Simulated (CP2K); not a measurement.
# B2NH2OF (SMILES OB1NB1F) at PBE/DZVP-MOLOPT-SR-GTH (core potential)

Aim: the vertical ionisation energy of B2NH2OF at PBE/DZVP-MOLOPT-SR-GTH (core potential), from 2 runs. 

The calculation is run with CP2K 2026.2.

2 further runs of the same task are left out: 2 set aside as unsound or not needed.

**1. The structure to begin with**

B2NH2OF has 7 atoms, charge 0, and is taken as a singlet. SMILES: `OB1NB1F`. The shape is that of a PBE0-D4/def2-TZVP optimisation. This is one conformer, not always the lowest.

Bond lengths: O1–B2 1.347 Å, B2–N3 1.423 Å, B2–B4 1.598 Å, N3–B4 1.403 Å, B4–F5 1.317 Å, O1–H6 0.959 Å, N3–H7 1.012 Å. Angles: O1–B2–N3 134.0°, O1–B2–B4 171.0°, N3–B2–B4 55.0°, B2–N3–B4 68.8°, B2–B4–N3 56.2°, B2–B4–F5 168.4°, N3–B4–F5 135.4°, B2–O1–H6 112.9°, B2–N3–H7 144.6°, B4–N3–H7 146.6°.

**2. A single-point energy at PBE/DZVP-MOLOPT-SR-GTH (core potential)**

job.inp

```
&GLOBAL
 PROJECT_NAME job
 RUN_TYPE ENERGY
 PRINT_LEVEL MEDIUM
&END

&FORCE_EVAL
 METHOD QUICKSTEP
 &DFT
  BASIS_SET_FILE_NAME BASIS_MOLOPT
  POTENTIAL_FILE_NAME GTH_POTENTIALS
  CHARGE 0
  MULTIPLICITY 1
  &QS
   METHOD GPW
   EPS_DEFAULT 1.0E-10
  &END
  &MGRID
   CUTOFF 400
   REL_CUTOFF 50
   NGRIDS 4
  &END
  # cluster boundary conditions
  &POISSON
   PERIODIC NONE
   POISSON_SOLVER MULTIPOLE
  &END
  # SCF settings
  &SCF
   SCF_GUESS ATOMIC
   EPS_SCF 1.0E-06
   MAX_SCF 40
   &OT ON
    MINIMIZER DIIS
    PRECONDITIONER FULL_ALL
   &END
   &OUTER_SCF
    EPS_SCF 1.0E-06
    MAX_SCF 5
   &END
  &END
  &XC
   &XC_FUNCTIONAL PBE
   &END
  &END
  &PRINT
   &MOMENTS
    PERIODIC F
    REFERENCE COM
    MAX_MOMENT 1
   &END
   &MO_CUBES
    NLUMO 5
    NHOMO -1
    WRITE_CUBE F
   &END
   &HIRSHFELD OFF
   &END
  &END
 &END
 &SUBSYS
  # vacuum box
  &CELL
   ABC [angstrom] 10.1 9.6 10.3
   PERIODIC NONE
  &END
  &COORD
   O     -1.276700     0.176400     1.308100
   B     -0.379000     0.150200     0.304200
   N      0.632200    -0.768200    -0.094800
   B      0.587000     0.339700    -0.954100
   F      1.250000     0.724100    -2.025300
   H     -1.829400     0.960200     1.293400
   H      1.077200    -1.650400     0.122900
  &END
  &TOPOLOGY
   &CENTER_COORDINATES
   &END
  &END
  &KIND O
   BASIS_SET DZVP-MOLOPT-SR-GTH-q6
   POTENTIAL GTH-PBE-q6
  &END
  &KIND B
   BASIS_SET DZVP-MOLOPT-SR-GTH-q3
   POTENTIAL GTH-PBE-q3
  &END
  &KIND N
   BASIS_SET DZVP-MOLOPT-SR-GTH-q5
   POTENTIAL GTH-PBE-q5
  &END
  &KIND F
   BASIS_SET DZVP-MOLOPT-SR-GTH-q7
   POTENTIAL GTH-PBE-q7
  &END
  &KIND H
   BASIS_SET DZVP-MOLOPT-SR-GTH-q1
   POTENTIAL GTH-PBE-q1
  &END
 &END
&END
```

On the command line:

```bash
$ OMP_NUM_THREADS=1 cp2k.psmp job.inp > job.out
```

Standard output:

```text
CP2K| version string:                                       CP2K version 2026.2
[...]
 GLOBAL| Method name                                                        CP2K
[...]
 GLOBAL| Run type                                                         ENERGY
[...]
 DFT| Spin restricted Kohn-Sham (RKS) calculation                            RKS
 DFT| Multiplicity                                                             1
[...]
 DFT| Charge                                                                   0
[...]
 FUNCTIONAL| PBE:
 QS| Method:                                                                 GPW
[...]
 QS| Density cutoff [a.u.]:                                                200.0
[...]
 QS| Relative density cutoff [a.u.]:                                        25.0
[...]
                             - Atoms:                                          7
[...]
                             - Spherical basis functions:                     75
[...]
 Number of electrons:                                                         26
[...]
     1 OT DIIS     0.15E+00    0.9     0.19323744       -54.2133844199 -5.42E+01
[...]
    36 OT DIIS     0.15E+00    0.9     0.00000083       -57.1373640331 -5.42E-11
  *** SCF run converged in    36 steps ***
[...]
  Overlap energy of the core charge distribution:               0.00000483195398
  Self energy of the core charge distribution:               -145.62908452623594
  Core Hamiltonian energy:                                     42.61542041267798
  Hartree energy:                                              59.49250515326529
  Exchange-correlation energy:                                -13.61620990473346
  Total energy:                                               -57.13736403307213
[...]
                     Mulliken Population Analysis
 #  Atom  Element  Kind  Atomic population                           Net charge
       1     O        1          6.206639                             -0.206639
       2     B        2          2.959965                              0.040035
       3     N        3          4.924867                              0.075133
       4     B        2          2.975744                              0.024256
       5     F        4          7.184974                             -0.184974
       6     H        5          0.856265                              0.143735
       7     H        5          0.891545                              0.108455
 # Total charge                             26.000000                 -0.000000
[...]
  Dipole moment [Debye]
    X= -0.4727989E+00 Y= -0.4662343E+00 Z=  0.9068202E+00  Total=      1.1239377
[...]
 HOMO - LUMO gap [eV] :    5.131496
 ENERGY| Total FORCE_EVAL ( QS ) energy [hartree]            -57.137364033072132
[...]
```

Run time: 36 s. Hardware: 1 thread of Arm Neoverse V2, shared host; peak memory 0.78 GiB.

**3. The doublet cation at the same level**

gas.inp

```
&GLOBAL
    PROJECT_NAME gas
    RUN_TYPE ENERGY
    PRINT_LEVEL MEDIUM
&END
&FORCE_EVAL
    METHOD QUICKSTEP
    &DFT
        BASIS_SET_FILE_NAME BASIS_MOLOPT
        POTENTIAL_FILE_NAME GTH_POTENTIALS
        CHARGE 1
        MULTIPLICITY 2
        SPIN_POLARIZED T
        &QS
            METHOD GPW
            EPS_DEFAULT 1.0E-10
        &END
        &MGRID
            CUTOFF 400
            REL_CUTOFF 50
            NGRIDS 4
        &END
        &POISSON
            PERIODIC NONE
            POISSON_SOLVER MULTIPOLE
        &END
        &SCF
            SCF_GUESS ATOMIC
            EPS_SCF 1.0E-06
            MAX_SCF 30
            &OT ON
                MINIMIZER CG
                PRECONDITIONER FULL_ALL
            &END
            &OUTER_SCF
                EPS_SCF 1.0E-06
                MAX_SCF 10
            &END
        &END
        &XC
            &XC_FUNCTIONAL PBE
            &END
        &END
        &PRINT
            &MOMENTS
                PERIODIC F
                REFERENCE COM
                MAX_MOMENT 1
            &END
            &MO_CUBES
                NLUMO 1
                NHOMO -1
                WRITE_CUBE F
            &END
            &HIRSHFELD OFF
            &END
        &END
    &END
    &SUBSYS
        &CELL
            ABC [angstrom] 10.1 9.6 10.3
            PERIODIC NONE
        &END
        &COORD
            SCALED T
            O    0.40227723   0.55432292   0.66181553
            B    0.49115842   0.55159375   0.56434951
            N    0.59127723   0.45592708   0.52561165
            B    0.58680198   0.57133333   0.44218447
            F    0.65244554   0.61137500   0.33818447
            H    0.34755446   0.63596875   0.66038835
            H    0.63533663   0.36403125   0.54674757
        &END
        &KIND O
            BASIS_SET DZVP-MOLOPT-SR-GTH-q6
            POTENTIAL GTH-PBE-q6
        &END
        &KIND B
            BASIS_SET DZVP-MOLOPT-SR-GTH-q3
            POTENTIAL GTH-PBE-q3
        &END
        &KIND N
            BASIS_SET DZVP-MOLOPT-SR-GTH-q5
            POTENTIAL GTH-PBE-q5
        &END
        &KIND F
            BASIS_SET DZVP-MOLOPT-SR-GTH-q7
            POTENTIAL GTH-PBE-q7
        &END
        &KIND H
            BASIS_SET DZVP-MOLOPT-SR-GTH-q1
            POTENTIAL GTH-PBE-q1
        &END
    &END
&END
```

On the command line:

```bash
$ OMP_NUM_THREADS=1 cp2k.psmp gas.inp > gas.out
```

Standard output:

```text
CP2K| version string:                                       CP2K version 2026.2
[...]
 GLOBAL| Method name                                                        CP2K
[...]
 GLOBAL| Run type                                                         ENERGY
[...]
 DFT| Spin unrestricted (spin-polarized) Kohn-Sham calculation               UKS
 DFT| Multiplicity                                                             2
[...]
 DFT| Charge                                                                   1
[...]
 FUNCTIONAL| PBE:
 QS| Method:                                                                 GPW
[...]
 QS| Density cutoff [a.u.]:                                                200.0
[...]
 QS| Relative density cutoff [a.u.]:                                        25.0
[...]
                             - Atoms:                                          7
[...]
                             - Spherical basis functions:                     75
[...]
 Number of electrons:                                                         13
[...]
     1 OT CG       0.15E+00    1.5     0.09960970       -54.0902919310 -5.41E+01
[...]
     1 OT CG       0.15E+00    3.2     0.00000086       -56.7858163653 -3.03E-10
  *** SCF run converged in     1 steps ***
[...]
  Overlap energy of the core charge distribution:               0.00000483195648
  Self energy of the core charge distribution:               -145.62908452623594
  Core Hamiltonian energy:                                     42.14370981926331
  Hartree energy:                                              59.95698676638110
  Exchange-correlation energy:                                -13.25743325665030
  Total energy:                                               -56.78581636528534
[...]
                     Mulliken Population Analysis
 #  Atom  Element  Kind  Atomic population (alpha,beta) Net charge  Spin moment
       1     O        1         3.100324     2.983602    -0.083927     0.116722
       2     B        2         1.520266     1.203402     0.276332     0.316865
       3     N        3         2.420239     2.366846     0.212915     0.053394
       4     B        2         1.547746     1.169963     0.282291     0.377783
       5     F        4         3.569888     3.486976    -0.056864     0.082912
       6     H        5         0.403520     0.404339     0.192141    -0.000820
       7     H        5         0.438016     0.384871     0.177112     0.053145
 # Total charge and spin       13.000000    12.000000     1.000000     1.000000
[...]
  Dipole moment [Debye]
    X= -0.1201407E+01 Y= -0.1703931E+00 Z=  0.1496929E+01  Total=      1.9269683
[...]
 HOMO - LUMO gap [eV] :    1.566772
 ENERGY| Total FORCE_EVAL ( QS ) energy [hartree]            -56.785816365285342
[...]
```

Wall time 79 s (1 thread of Arm Neoverse V2, shared host); peak memory 0.98 GiB.

**4. What came out**

At PBE/DZVP-MOLOPT-SR-GTH (core potential):

| quantity | value |
| --- | --- |
| singlet B2NH2OF: total energy | -57.13736 Eh |
| singlet B2NH2OF: dipole moment | 1.12 D |
| singlet B2NH2OF: HOMO energy | -5.91 eV |
| singlet B2NH2OF: LUMO energy | -0.78 eV |
| singlet B2NH2OF: HOMO–LUMO gap | 5.13 eV |
| doublet cation: total energy | -56.78582 Eh |
| doublet cation: HOMO energy (highest over α and β) | -14.63 eV |
| doublet cation: LUMO energy (lowest over α and β) | -13.06 eV |
| doublet cation: ⟨S²⟩ | 0.752 |
| vertical ionisation energy (to the doublet cation) | 9.566 eV |

**Reading.** The vertical ionisation energy comes to 9.57 eV (221 kcal/mol). −ε(HOMO) before ionisation, 5.91 eV, is 3.66 eV below this ionisation energy.
